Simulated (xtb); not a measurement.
# GFN2-xTB run of C3H5B (SMILES B1C=CC1)

We compute a structure relaxation of C3H5B. 

The calculation is run with xtb 6.7.1 later snapshot.

1 further run of the same task is left out (set aside as unsound or not needed).

## Step 1: The system as given

C3H5B has 9 atoms, charge 0, and is taken as a singlet. As SMILES, `B1C=CC1`. All atoms were displaced at random from a relaxed shape. The run starts from this shape.

Bond lengths: B1–C2 1.497 Å, C2–C3 1.453 Å, B1–C4 1.542 Å, C3–C4 1.490 Å, B1–H5 1.200 Å, C2–H6 1.052 Å, C3–H7 0.964 Å, C4–H8 1.070 Å, C4–H9 1.151 Å. Some angles: B1–C2–C3 79.4°, C2–B1–C4 96.0°, C2–C3–C4 100.3°, B1–C4–C3 76.8°, B1–C2–H6 146.6°, C3–C2–H6 132.6°, C2–B1–H5 131.0°, C4–B1–H5 129.8°, C2–C3–H7 127.1°, C4–C3–H7 130.2°.

## Step 2: A structure relaxation at GFN2-xTB

Input file xcontrol:

```
$opt
   engine=lbfgs
$end
```

Input file coord:

```
$coord
     -1.343179534862      0.981391468302     -0.986777187757  b
      1.033415628513      2.138376288104      0.019180720165  c
      1.572119854860     -0.528083965527      0.390700876266  c
     -1.042070574164     -1.574595396083      0.378701115375  c
     -2.620747778676      1.526766427869     -2.778880060785  h
      2.164530097669      3.768794193909      0.138101185188  h
      3.175250115425     -1.366668830591      0.172361919827  h
     -1.301718943687     -3.412675305723     -0.423298651916  h
     -1.720520047427     -1.781331434117      2.435138878715  h
$end
```

On the command line:

```sh
xtb coord -I xcontrol -o tight > run.log
```

Standard output:

```text
* xtb version 6.7.1
[...]
          :  # basis functions                  21          :
[...]
          :  # electrons                        20          :
[...]
          :  Hamiltonian                  GFN2-xTB          :
[...]
          :  net charge                          0          :
          :  unpaired electrons                  0          :
[...]
   *** convergence criteria satisfied after 12 iterations ***
[...]
   *** GEOMETRY OPTIMIZATION CONVERGED AFTER 8 CYCLES ***
[...]
   *** convergence criteria satisfied after 3 iterations ***
[...]
         ::                     SUMMARY                     ::
         :::::::::::::::::::::::::::::::::::::::::::::::::::::
         :: total energy             -10.120483588742 Eh    ::
         :: gradient norm              0.000205990836 Eh/a0 ::
         :: HOMO-LUMO gap              4.401614953996 eV    ::
         ::.................................................::
         :: SCC energy               -10.293858420504 Eh    ::
         :: -> isotropic ES            0.021341331768 Eh    ::
         :: -> anisotropic ES          0.002925504935 Eh    ::
         :: -> anisotropic XC          0.007127713668 Eh    ::
         :: -> dispersion             -0.003744685987 Eh    ::
         :: repulsion energy           0.173374831761 Eh    ::
         :: add. restraining           0.000000000000 Eh    ::
         :: total charge              -0.000000000000 e     ::
         :::::::::::::::::::::::::::::::::::::::::::::::::::::
[...]
        10        2.0000           -0.3862890             -10.5115 (HOMO)
        11                         -0.2245327              -6.1098 (LUMO)
[...]
     #   Z          covCN         q      C6AA      α(0)
     1   5          3.436     0.226    17.870     7.041
     2   6          2.936    -0.115    30.917     9.119
     3   6          3.578    -0.004    21.403     6.720
     4   6          3.848    -0.136    23.067     6.831
     5   1          0.941    -0.079     4.873     3.451
     6   1          0.926     0.025     2.661     2.551
     7   1          0.925     0.023     2.693     2.566
     8   1          0.925     0.018     2.766     2.601
     9   1          0.925     0.042     2.420     2.432
[...]
molecular dipole:
                 x           y           z       tot (Debye)
 q only:       -0.070       0.019       0.025
   full:        0.318      -0.212       0.030       0.974
molecular quadrupole (traceless):
[...]
          | TOTAL ENERGY              -10.120483588742 Eh   |
          | GRADIENT NORM               0.000205990836 Eh/α |
          | HOMO-LUMO GAP               4.401614953996 eV   |
           -------------------------------------------------
[...]
```

Standard error:

```text
normal termination of xtb
```

It took 0.042 s on 1 thread of Arm Neoverse V1, shared host.

Step by step:

| step | energy from the first frame kept (eV) |
| --- | --- |
| 0 | 0.0000 |
| 1 | -0.5880 |
| 2 | -0.6563 |
| 3 | -0.6605 |
| 4 | -0.6613 |
| 5 | -0.6616 |
| 6 | -0.6617 |
| 7 | -0.6617 |
| 8 | -0.6617 |
| 9 | -0.6617 |

After the run. Bond lengths: B1–C2 1.508 Å, C2–C3 1.356 Å, B1–C4 1.598 Å, C3–C4 1.495 Å, B1–H5 1.164 Å, C2–H6 1.075 Å, C3–H7 1.082 Å, C4–H8 1.090 Å, C4–H9 1.085 Å. Some angles: B1–C2–C3 82.3°, C2–B1–C4 90.9°, C2–C3–C4 101.9°, B1–C4–C3 75.2°, B1–C2–H6 144.1°, C3–C2–H6 129.0°, C2–B1–H5 131.8°, C4–B1–H5 130.9°, C2–C3–H7 130.8°, C4–C3–H7 126.8°.

## Step 3: Summary of results

At GFN2-xTB:

| quantity | value |
| --- | --- |
| total energy at the end | -10.12048 Eh |
| dipole moment | 0.97 D |
| HOMO energy | -10.51 eV |
| LUMO energy | -6.11 eV |
| HOMO–LUMO gap | 4.40 eV |
| dispersion energy | -9.83 kJ/mol |
| mean polarisability (D4 model) | 43.3 bohr³ |

In words: At the final geometry: Bond lengths: B1–C2 1.508 Å, C2–C3 1.356 Å, B1–C4 1.598 Å, C3–C4 1.495 Å, B1–H5 1.164 Å, C2–H6 1.075 Å, C3–H7 1.082 Å, C4–H8 1.090 Å, C4–H9 1.085 Å. Some angles: B1–C2–C3 82.3°, C2–B1–C4 90.9°, C2–C3–C4 101.9°, B1–C4–C3 75.2°, B1–C2–H6 144.1°, C3–C2–H6 129.0°, C2–B1–H5 131.8°, C4–B1–H5 130.9°, C2–C3–H7 130.8°, C4–C3–H7 126.8°. Mulliken charges run from -0.14 on C4 to +0.23 on B1.
